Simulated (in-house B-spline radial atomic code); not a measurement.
# Hs⁺: ionisation energy by several methods

One table from this session's results is given with a row withheld; the runs are named, their logs left out.

Program: in-house B-spline radial atomic code version 1. Level of theory: non-relativistic, several functionals, spin-polarised, exact exchange averaged over the configuration; spherical all-electron atom at the radial basis limit. These are calculated values, not measurements, unless marked.

**The atom as given**

* element: hassium (Z = 108)
* charge: +1
* electrons: 107
* configuration: [Rn] 5f14 6d5 7s2
* nucleus: point

The outer shells:

[Rn] 5f14 6d5 7s2
```
[Rn] core
5f [↑↓][↑↓][↑↓][↑↓][↑↓][↑↓][↑↓]
6d [↑ ][↑ ][↑ ][↑ ][↑ ]
7s [↑↓]
```

Where spins are not typed, each open shell is filled with up spins first.

Set-up of the first run:

Settings, as recorded:

```ini
Z = 108
electrons = 107.0
configuration = [Rn] 5f14 6d5 7s2
hamiltonian = nr
method = camb3lyp
spin_polarised = True
exact_exchange = averaged over the configuration
```

On the command line:

```
> python run_scf.py task.json out
```

The settings of every run stand in task.json; they run in order.

Steps of the session up to this table: CAM-B3LYP, a range-separated hybrid; ωB97X, a range-separated hybrid; HSE06, a range-separated hybrid; PBE0, a global hybrid; M06-2X, a global hybrid; LC-ωPBE, a range-separated hybrid.

One table of the session follows, with a row left open; its other results are not shown here.

| method | ΔSCF (eV) |
| --- | --- |
| PBE0 | 13.430 |
| M06-2X | 14.627 |
| CAM-B3LYP | 13.930 |
| ωB97X | ? |
| HSE06 | 13.449 |
| LC-ωPBE | 13.184 |

**Question.** Estimate the row for ωB97X.

**Answer.** ΔSCF (eV): 14.328. In the column «ΔSCF (eV)» it lies between CAM-B3LYP (13.930) and M06-2X (14.627).

To keep in mind: These runs leave out relativity, which matters at this nuclear charge.

Cost: 6 timed runs behind this needed 1.3 to 10 s of wall time each (median 7.1 s), on one thread (processor not recorded).
